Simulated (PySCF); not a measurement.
# Ra⁺: the SCF solver's settings

Do solver options change the result for Ra⁺, or only the number of cycles?

The runs use PySCF 2.14.0; method and basis as typed in the scripts.

3 further runs of the same task are left out: 1 for a known fault of the program, 2 that didn't finish.

**1. The atom**

Ra⁺: 1 atom, charge 1, spin multiplicity 2.

**2. Base script**

Contents of input.py:

```python
from pyscf import gto, scf, mp

mol = gto.M(
    atom='Ra 0 0 0',
    basis='jorge-tzp-dkh',
    charge=1,
    spin=1,
    verbose=4,
)
mf = scf.UHF(mol)
mf = mf.sfx2c1e()
mf.kernel()
mp.MP2(mf, frozen=34).kernel()
mf.dip_moment()
print('orbital energies (hartree):', [e[max(0, n-3):n+3].round(4) for e, n in zip(mf.mo_energy, mol.nelec)])
```

Command:

```console
$ python input.py
```

The log of this run is left out.

Base result: E(SCF) = -24948.022745 Eh, 7 cycles, E(MP2) − E(SCF) = -0.39743 Eh, ⟨S²⟩ = 0.750.

**3. Level shift 0.1 hartree**

Variant 1 changes level shift: none → 0.1 hartree.

input.py, as its differences from that of step 2:

```diff
@@ -11,2 +11,3 @@
 mf = mf.sfx2c1e()
+mf.level_shift = 0.1
 mf.kernel()
```

Command:

```console
$ python input.py
```

Output:

```text
PySCF version 2.14.0

[INPUT] verbose = 4
[INPUT] num. atoms = 1
[INPUT] num. electrons = 87
[INPUT] charge = 1
[INPUT] spin (= nelec alpha-beta = 2S) = 1
[INPUT] symmetry False subgroup None
[INPUT] Mole.unit = angstrom
[INPUT] Symbol           X                Y                Z      unit          X                Y                Z       unit  Magmom
[INPUT]  1 Ra     0.000000000000   0.000000000000   0.000000000000 AA    0.000000000000   0.000000000000   0.000000000000 Bohr   0.0

nuclear repulsion = 0
number of shells = 23
number of NR pGTOs = 161
number of NR cGTOs = 67
basis = jorge-tzp-dkh
ecp = {}

******** <class 'pyscf.x2c.sfx2c1e.sfX2C1eUHF'> ********
method = sfX2C1eUHF
initial guess = minao
damping factor = 0
level_shift factor = 0.1
DIIS = <class 'pyscf.scf.diis.CDIIS'>
diis_start_cycle = 1
diis_space = 8
diis_damp = 0
SCF conv_tol = 1e-09
SCF conv_tol_grad = None
SCF max_cycles = 50
direct_scf = True
direct_scf_tol = 1e-13
number electrons alpha = 44  beta = 43

******** <class 'pyscf.x2c.sfx2c1e.SpinFreeX2CHelper'> ********
approx = 1e
xuncontract = 1
Set gradient conv threshold to 3.16228e-05
init E= -24933.6250617844
[... the frontier-level lines of each cycle are left out ...]

cycle= 1 E= -24948.0053975934  delta_E= -14.4  |g|= 0.532  |ddm|= 1.88
cycle= 2 E= -24948.0217821755  delta_E= -0.0164  |g|= 0.0532  |ddm|= 0.842
cycle= 3 E= -24948.0225993093  delta_E= -0.000817  |g|= 0.00829  |ddm|= 0.237
cycle= 4 E= -24948.0226994652  delta_E= -0.0001  |g|= 0.00298  |ddm|= 0.112
cycle= 5 E= -24948.0227395322  delta_E= -4.01e-05  |g|= 0.00103  |ddm|= 0.0986
cycle= 6 E= -24948.0227445878  delta_E= -5.06e-06  |g|= 0.000327  |ddm|= 0.0371
cycle= 7 E= -24948.0227450992  delta_E= -5.11e-07  |g|= 0.000112  |ddm|= 0.0122
cycle= 8 E= -24948.0227451503  delta_E= -5.1e-08  |g|= 2.6e-05  |ddm|= 0.00398
cycle= 9 E= -24948.0227451535  delta_E= -3.24e-09  |g|= 6.63e-06  |ddm|= 0.00103
cycle= 10 E= -24948.0227451537  delta_E= -1.89e-10  |g|= 1.68e-06  |ddm|= 0.000266
Extra cycle  E= -24948.0227451538  delta_E= -4e-11  |g|= 6.67e-07  |ddm|= 5.62e-05
converged SCF energy = -24948.0227451538  <S^2> = 0.75034271  2S+1 = 2.0003427

******** <class 'pyscf.mp.ump2.UMP2'> ********
nocc = (np.int64(10), np.int64(9)), nmo = (33, 33)
frozen orbitals 34
E(UMP2) = -24948.4201792344  E_corr = -0.397434080601859
E(SCS-UMP2) = -24948.3639376154  E_corr = -0.341192461696688
E_corr(same-spin) = -0.15660973272178
E_corr(oppo-spin) = -0.240824347880079
Dipole moment(X, Y, Z, Debye): -0.00000,  0.00000, -0.00000
orbital energies (hartree): [array([-1.0291, -1.0291, -0.3415, -0.05  , -0.0496, -0.0496]), array([-1.025 , -1.025 , -1.025 , -0.1522, -0.0366, -0.0305])]
```

Wall time 2.6 s (1 thread, shared host).

Result: E(SCF) = -24948.022745 Eh (no change), 10 cycles, E(MP2) − E(SCF) = -0.39743 Eh, ⟨S²⟩ = 0.750.

**4. Level shift 0.5 hartree**

Variant 2 changes level shift: none → 0.5 hartree.

input.py, as its differences from that of step 2:

```diff
@@ -11,2 +11,3 @@
 mf = mf.sfx2c1e()
+mf.level_shift = 0.5
 mf.kernel()
```

Command:

```console
$ python input.py
```

Output:

```text
[... 23 set-up lines left out, the same as in an earlier log ...]
level_shift factor = 0.5
[... 15 set-up lines left out, the same as in an earlier log ...]
init E= -24933.6250617844
[... the frontier-level lines of each cycle are left out ...]

cycle= 1 E= -24948.0069661877  delta_E= -14.4  |g|= 0.528  |ddm|= 1.79
cycle= 2 E= -24948.021495058  delta_E= -0.0145  |g|= 0.0336  |ddm|= 0.564
cycle= 3 E= -24948.0220956867  delta_E= -0.000601  |g|= 0.012  |ddm|= 0.152
cycle= 4 E= -24948.0223672513  delta_E= -0.000272  |g|= 0.0083  |ddm|= 0.122
cycle= 5 E= -24948.0225451176  delta_E= -0.000178  |g|= 0.00592  |ddm|= 0.114
cycle= 6 E= -24948.0226582862  delta_E= -0.000113  |g|= 0.00394  |ddm|= 0.107
cycle= 7 E= -24948.0227068979  delta_E= -4.86e-05  |g|= 0.00269  |ddm|= 0.0715
cycle= 8 E= -24948.0227298672  delta_E= -2.3e-05  |g|= 0.00169  |ddm|= 0.0518
cycle= 9 E= -24948.0227390557  delta_E= -9.19e-06  |g|= 0.00107  |ddm|= 0.0334
cycle= 10 E= -24948.0227427254  delta_E= -3.67e-06  |g|= 0.000674  |ddm|= 0.0214
cycle= 11 E= -24948.022744186  delta_E= -1.46e-06  |g|= 0.000425  |ddm|= 0.0136
cycle= 12 E= -24948.022744768  delta_E= -5.82e-07  |g|= 0.000268  |ddm|= 0.00856
cycle= 13 E= -24948.0227449998  delta_E= -2.32e-07  |g|= 0.000169  |ddm|= 0.0054
cycle= 14 E= -24948.0227450923  delta_E= -9.25e-08  |g|= 0.000107  |ddm|= 0.00341
cycle= 15 E= -24948.0227451292  delta_E= -3.69e-08  |g|= 6.75e-05  |ddm|= 0.00216
cycle= 16 E= -24948.022745144  delta_E= -1.47e-08  |g|= 4.27e-05  |ddm|= 0.00136
cycle= 17 E= -24948.0227451498  delta_E= -5.87e-09  |g|= 2.69e-05  |ddm|= 0.000861
cycle= 18 E= -24948.0227451522  delta_E= -2.36e-09  |g|= 1.7e-05  |ddm|= 0.000544
cycle= 19 E= -24948.0227451531  delta_E= -9.5e-10  |g|= 1.08e-05  |ddm|= 0.000344
Extra cycle  E= -24948.0227451536  delta_E= -5.02e-10  |g|= 4.36e-06  |ddm|= 0.000361
converged SCF energy = -24948.0227451536  <S^2> = 0.75034268  2S+1 = 2.0003427

******** <class 'pyscf.mp.ump2.UMP2'> ********
nocc = (np.int64(10), np.int64(9)), nmo = (33, 33)
frozen orbitals 34
E(UMP2) = -24948.420178814  E_corr = -0.397433660379887
E(SCS-UMP2) = -24948.3639372708  E_corr = -0.341192117126898
E_corr(same-spin) = -0.156609548456499
E_corr(oppo-spin) = -0.240824111923388
Dipole moment(X, Y, Z, Debye): -0.00000,  0.00000, -0.00000
orbital energies (hartree): [array([-1.0291, -1.0291, -0.3415, -0.05  , -0.0496, -0.0496]), array([-1.025 , -1.025 , -1.025 , -0.1522, -0.0366, -0.0306])]
```

Run time: 2.8 s. Hardware: 1 thread, shared host.

This run: E(SCF) = -24948.022745 Eh (no change), 19 cycles, E(MP2) − E(SCF) = -0.39743 Eh, ⟨S²⟩ = 0.750.

**5. Damping 0.5**

Variant 3 changes damping: none → 0.5.

input.py, as its differences from that of step 2:

```diff
@@ -11,2 +11,4 @@
 mf = mf.sfx2c1e()
+mf.damp = 0.5
+mf.diis_start_cycle = 8
 mf.kernel()
```

Command:

```console
$ python input.py
```

Output:

```text
[... 22 set-up lines left out, the same as in an earlier log ...]
damping factor = 0.5
level_shift factor = 0
[... 1 set-up line left out, the same as in an earlier log ...]
diis_start_cycle = 8
[... 13 set-up lines left out, the same as in an earlier log ...]
init E= -24933.6250617844
[... the frontier-level lines of each cycle are left out ...]

cycle= 1 E= -24948.0045981321  delta_E= -14.4  |g|= 0.534  |ddm|= 1.91
cycle= 2 E= -24948.019362942  delta_E= -0.0148  |g|= 0.253  |ddm|= 0.481
cycle= 3 E= -24948.0219992832  delta_E= -0.00264  |g|= 0.122  |ddm|= 0.225
cycle= 4 E= -24948.022525219  delta_E= -0.000526  |g|= 0.0593  |ddm|= 0.124
cycle= 5 E= -24948.0226610994  delta_E= -0.000136  |g|= 0.0293  |ddm|= 0.0795
cycle= 6 E= -24948.0227079936  delta_E= -4.69e-05  |g|= 0.0146  |ddm|= 0.0543
cycle= 7 E= -24948.022727628  delta_E= -1.96e-05  |g|= 0.00743  |ddm|= 0.038
cycle= 8 E= -24948.0227423313  delta_E= -1.47e-05  |g|= 0.000847  |ddm|= 0.0534
cycle= 9 E= -24948.0227446703  delta_E= -2.34e-06  |g|= 0.000352  |ddm|= 0.0218
cycle= 10 E= -24948.0227451453  delta_E= -4.75e-07  |g|= 6.68e-05  |ddm|= 0.0132
cycle= 11 E= -24948.0227451537  delta_E= -8.48e-09  |g|= 6.89e-06  |ddm|= 0.00189
cycle= 12 E= -24948.0227451537  delta_E= -1.09e-11  |g|= 3.73e-07  |ddm|= 6.25e-05
Extra cycle  E= -24948.0227451538  delta_E= -1.09e-11  |g|= 1.14e-07  |ddm|= 1.03e-05
converged SCF energy = -24948.0227451538  <S^2> = 0.75034271  2S+1 = 2.0003427

******** <class 'pyscf.mp.ump2.UMP2'> ********
nocc = (np.int64(10), np.int64(9)), nmo = (33, 33)
frozen orbitals 34
E(UMP2) = -24948.4201793173  E_corr = -0.397434163516863
E(SCS-UMP2) = -24948.3639376835  E_corr = -0.341192529769767
E_corr(same-spin) = -0.15660976898131
E_corr(oppo-spin) = -0.240824394535554
Dipole moment(X, Y, Z, Debye): -0.00000,  0.00000, -0.00000
orbital energies (hartree): [array([-1.0291, -1.0291, -0.3415, -0.05  , -0.0496, -0.0496]), array([-1.025 , -1.025 , -1.025 , -0.1522, -0.0366, -0.0305])]
```

It took 2.6 s on 1 thread, shared host.

Result: E(SCF) = -24948.022745 Eh (no change), 12 cycles, E(MP2) − E(SCF) = -0.39743 Eh, ⟨S²⟩ = 0.750.

The script also starts DIIS later, which adds to the count of cycles.

**6. All runs together**

| run | E(SCF) (hartree) | from base (eV) | cycles | gap, α spin (eV) | after the SCF |
| --- | --- | --- | --- | --- | --- |
| base | -24948.022745 | 0 | 7 | 7.93 | MP2 correlation -10.815 eV, core frozen |
| level shift 0.1 hartree | -24948.022745 | 0.0000 | 10 | 7.93 | MP2 correlation -10.815 eV, core frozen |
| level shift 0.5 hartree | -24948.022745 | 0.0000 | 19 | 7.93 | MP2 correlation -10.815 eV, core frozen |
| damping 0.5 | -24948.022745 | 0.0000 | 12 | 7.93 | MP2 correlation -10.815 eV, core frozen |

Wall time on 1 thread, shared host, start-up included: base 2.5 s; level shift 0.1 hartree 2.6 s; level shift 0.5 hartree 2.8 s; damping 0.5 2.6 s.

Distance from each run's final energy (log10 hartree) by cycle:

| run | cycle 1 | cycle 2 | cycle 3 | cycle 5 | cycle 8 | cycle 12 |
| --- | --- | --- | --- | --- | --- | --- |
| base | -1.7 | -3.0 | -4.2 | -6.8 | done | done |
| level shift 0.1 hartree | -1.8 | -3.0 | -3.8 | -5.3 | -8.5 | done |
| level shift 0.5 hartree | -1.8 | -2.9 | -3.2 | -3.7 | -4.8 | -6.4 |
| damping 0.5 | -1.7 | -2.5 | -3.1 | -4.1 | -5.5 | -10.0 |

In words: With level shift 0.1 hartree or level shift 0.5 hartree or damping 0.5 the SCF ends at the base energy. The base needs 7 cycles and the run with level shift 0.5 hartree needs 19.
